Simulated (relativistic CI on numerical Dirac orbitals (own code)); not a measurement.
**Bh⁷⁶⁺: one ion under different settings**

How much do the settings matter for Bh⁷⁶⁺? One ion, several inputs.

Method: Dirac-Coulomb-Breit CI, KLI orbitals optimised for each configuration, model QED (radiative potential, 1s self-energy scaled to tabulated hydrogen-like ionisation energies), numerical settings as typed. Code: relativistic CI on numerical Dirac orbitals (own code) version 3.

## 1. The system

* ion: Bh⁷⁶⁺ (Bh LXXVII)
* nuclear charge: 107
* electrons: 31
* isotope: A = 270

## 2. Usual settings

Settings of the run:

```ini
atom Bh  Z=107  charge=76  electrons=31
nucleus A=270  rms_radius_fm=5.9733
hamiltonian dirac-coulomb  breit=on  qed=on  c_scale=1
orbitals kli  potential=per-configuration
slater_scale 1
correlation none
mixing on
grid step=0.0125 r_max=2
scf mixing=0.4 start=green max_iterations=150 tolerance=2e-08 node_fill=0.05
configurations
  [Ar] 3d10 4s2 4p
  [Ar] 3d10 4s2 4d
  [Ar] 3d10 4s 4p2
end
```

Started as:

```console
> python run_levels.py task.json out
```

The settings of every run stand in task.json; they run in order.

From the run's result record (rounded, not every field):

```text
{
  "status": "converged",
  "levels [i, E_cm, J2, conf, term, w_term, w_jj]": [
    [0, 0, 1, "4s2 4p", "2P*", 1, 1],
    [1, 1577650.5, 1, "4s 4p2", "4P", 0.4769, 0.9987],
    [2, 5953449.8, 3, "4s2 4p", "2P*", 1, 1],
    [3, 7307166.2, 3, "4s 4p2", "4P", 0.8719, 0.9956],
    [4, 7438102.3, 5, "4s 4p2", "2D", 0.6431, 0.9934],
    [5, 7602590.4, 3, "4s 4p2", "2D", 0.5454, 0.9501],
    [6, 7628700.6, 1, "4s 4p2", "2P", 0.6792, 0.9982],
    [7, 8281231, 3, "4s2 4d", "2D", 0.9464, 0.9464],
    [8, 9363743.1, 5, "4s2 4d", "2D", 0.9931, 0.9931],
    [9, 13321348, 5, "4s 4p2", "4P", 0.6446, 0.9987],
    [10, 13566657, 1, "4s 4p2", "2S", 0.6743, 0.9993],
    [11, 13611271, 3, "4s 4p2", "2P", 0.5822, 0.9988]
  ],
  "total_energy [Ha]": -35977.44748,
  "n_levels_all": 12,
  "overlap": 1.56278e-11,
  "scf_iterations": [10, 10, 10],
  "orbital_energies [Ha]": {"1s": -6417.21, "2s": -1434.34, "2p1/2": -1400.63, "2p3/2": -1091.53, "3s": -515.84, "3p1/2": -500.407, "3p3/2": -423.277, "3d3/2": -400.352, "3d5/2": -386.113, "4s": -255.969, "4p1/2": -249.022, "4p3/2": -221.489},
  "configurations [conf, odd, states, E_av_Ha, breit_Ha, qed_Ha]": [
    ["4s2 4p", 1, 6, -36068.35877, 61.41, 47.58],
    ["4s2 4d", 0, 10, -36045.59951, 61.23, 47.53],
    ["4s 4p2", 0, 30, -36043.06852, 61.43, 47.38]
  ],
  "scf_steps of the first configuration [iteration, E_Ha, residual, outer_eigenvalue_Ha]": [
    [1, -35807.69624, 8.94, -298.4],
    [2, -35982.44569, 5.18, -264],
    [3, -36068.06048, 0.214, -222.2],
    [4, -36068.31164, 0.108, -222.1],
    [5, -36068.35882, 0.000787, -221.5],
    [6, -36068.35877, 4.13e-05, -221.5],
    [7, -36068.35877, 1.04e-05, -221.5],
    [8, -36068.35877, 1.64e-07, -221.5],
    [9, -36068.35877, 1.06e-07, -221.5],
    [10, -36068.35877, 1.83e-10, -221.5]
  ]
}
```

Run time: 0.17 s. Hardware: 1 thread, shared host.

## 3. Iteration limit 30

Changes to the settings of step 2:

```diff
@@ -8,3 +8,3 @@
 grid step=0.0125 r_max=2
-scf mixing=0.4 start=green max_iterations=150 tolerance=2e-08 node_fill=0.05
+scf mixing=0.4 start=green max_iterations=30 tolerance=2e-08 node_fill=0.05
 configurations
```

Results of the run:

```text
{
  "status": "converged",
  "levels [i, E_cm, J2, conf, term, w_term]": [
    [0, 0, 1, "4s2 4p", "2P*", 1],
    [1, 1577650.5, 1, "4s 4p2", "4P", 0.4769],
    [2, 5953449.8, 3, "4s2 4p", "2P*", 1],
    [3, 7307166.2, 3, "4s 4p2", "4P", 0.8719],
    [4, 7438102.3, 5, "4s 4p2", "2D", 0.6431],
    [5, 7602590.4, 3, "4s 4p2", "2D", 0.5454],
    [6, 7628700.6, 1, "4s 4p2", "2P", 0.6792],
    [7, 8281231, 3, "4s2 4d", "2D", 0.9464],
    "... 4 more rows left out ..."
  ],
  "total_energy [Ha]": -35977.44748,
  "n_levels_all": 12,
  "overlap": 1.56278e-11,
  "scf_iterations": [10, 10, 10],
  "orbital_energies [Ha]": {"1s": -6417.21, "2s": -1434.34, "2p1/2": -1400.63, "2p3/2": -1091.53, "3s": -515.84, "3p1/2": -500.407, "3p3/2": -423.277, "3d3/2": -400.352, "3d5/2": -386.113, "4s": -255.969, "4p1/2": -249.022, "4p3/2": -221.489},
  "configurations [conf, odd, states, E_av_Ha, breit_Ha, qed_Ha]": [
    ["4s2 4p", 1, 6, -36068.35877, 61.41, 47.58],
    ["4s2 4d", 0, 10, -36045.59951, 61.23, 47.53],
    ["4s 4p2", 0, 30, -36043.06852, 61.43, 47.38]
  ],
  "scf_steps of the first configuration [iteration, E_Ha, residual, outer_eigenvalue_Ha]": [
    [1, -35807.69624, 8.94, -298.4],
    [2, -35982.44569, 5.18, -264],
    [3, -36068.06048, 0.214, -222.2],
    [4, -36068.31164, 0.108, -222.1],
    [5, -36068.35882, 0.000787, -221.5],
    [6, -36068.35877, 4.13e-05, -221.5],
    [7, -36068.35877, 1.04e-05, -221.5],
    [8, -36068.35877, 1.64e-07, -221.5],
    [9, -36068.35877, 1.06e-07, -221.5],
    [10, -36068.35877, 1.83e-10, -221.5]
  ]
}
```

It took 0.17 s on 1 thread, shared host.

## 4. Slater scale 0.5

Settings of the run:

```ini
atom Bh  Z=107  charge=76  electrons=31
nucleus A=270  rms_radius_fm=5.9733
hamiltonian dirac-coulomb  breit=on  qed=on  c_scale=1
orbitals kli  potential=per-configuration
slater_scale 0.5
correlation none
mixing on
grid step=0.0125 r_max=2
scf mixing=0.4 start=green max_iterations=150 tolerance=2e-08 node_fill=0.05
configurations
  [Ar] 3d10 4s2 4p
  [Ar] 3d10 4s2 4d
  [Ar] 3d10 4s 4p2
end
```

Results of the run:

```text
{
  "status": "converged",
  "levels [i, E_cm, J2, conf, term, w_term]": [
    [0, 0, 1, "4s2 4p", "2P*", 1],
    [1, 1574386.6, 1, "4s 4p2", "4P", 0.4607],
    [2, 5953449.8, 3, "4s2 4p", "2P*", 1],
    [3, 7403575.1, 3, "4s 4p2", "4P", 0.8723],
    [4, 7469933.3, 5, "4s 4p2", "2D", 0.6556],
    [5, 7559298.4, 3, "4s 4p2", "2D", 0.5647],
    [6, 7562003.9, 1, "4s 4p2", "2P", 0.6732],
    [7, 8254002.9, 3, "4s2 4d", "2D", 0.9876],
    "... 4 more rows left out ..."
  ],
  "total_energy [Ha]": -35977.44748,
  "n_levels_all": 12,
  "overlap": 1.56278e-11,
  "scf_iterations": [10, 10, 10],
  "orbital_energies [Ha]": {"1s": -6417.21, "2s": -1434.34, "2p1/2": -1400.63, "2p3/2": -1091.53, "3s": -515.84, "3p1/2": -500.407, "3p3/2": -423.277, "3d3/2": -400.352, "3d5/2": -386.113, "4s": -255.969, "4p1/2": -249.022, "4p3/2": -221.489},
  "configurations [conf, odd, states, E_av_Ha, breit_Ha, qed_Ha]": [
    ["4s2 4p", 1, 6, -36068.35877, 61.41, 47.58],
    ["4s2 4d", 0, 10, -36045.59951, 61.23, 47.53],
    ["4s 4p2", 0, 30, -36043.06852, 61.43, 47.38]
  ],
  "scf_steps of the first configuration [iteration, E_Ha, residual, outer_eigenvalue_Ha]": [
    [1, -35807.69624, 8.94, -298.4],
    [2, -35982.44569, 5.18, -264],
    [3, -36068.06048, 0.214, -222.2],
    [4, -36068.31164, 0.108, -222.1],
    [5, -36068.35882, 0.000787, -221.5],
    [6, -36068.35877, 4.13e-05, -221.5],
    [7, -36068.35877, 1.04e-05, -221.5],
    [8, -36068.35877, 1.64e-07, -221.5],
    [9, -36068.35877, 1.06e-07, -221.5],
    [10, -36068.35877, 1.83e-10, -221.5]
  ]
}
```

Wall time 0.17 s (1 thread, shared host).

## 5. The runs side by side

| setting | total energy less usual (Ha) | largest shift of a level among the lowest eight of both runs, same label and place (cm⁻¹) | SCF iterations | time | lowest level | kind of change |
| --- | --- | --- | --- | --- | --- | --- |
| usual | 0 | 0 | 30 | 0.17 s | 4p 2P°1/2 | - |
| iteration limit 30 | 0 | 0 | 30 | 0.17 s | 4p 2P°1/2 | numerical |
| Slater scale 0.5 | 0 | 96400 | 30 | 0.17 s | 4p 2P°1/2 | model term |

## 6. Results

| quantity | value |
| --- | --- |
| lowest level, usual settings | 4p 2P°1/2 |
| total energy | -35977.4475 Ha |
| first excitation | 195.60 eV |

Among the runs whose levels can be followed, they move most under «Slater scale 0.5» (model term), by up to 96400 cm⁻¹. No visible change in the result comes from «iteration limit 30». Only the listed configurations are in the model.
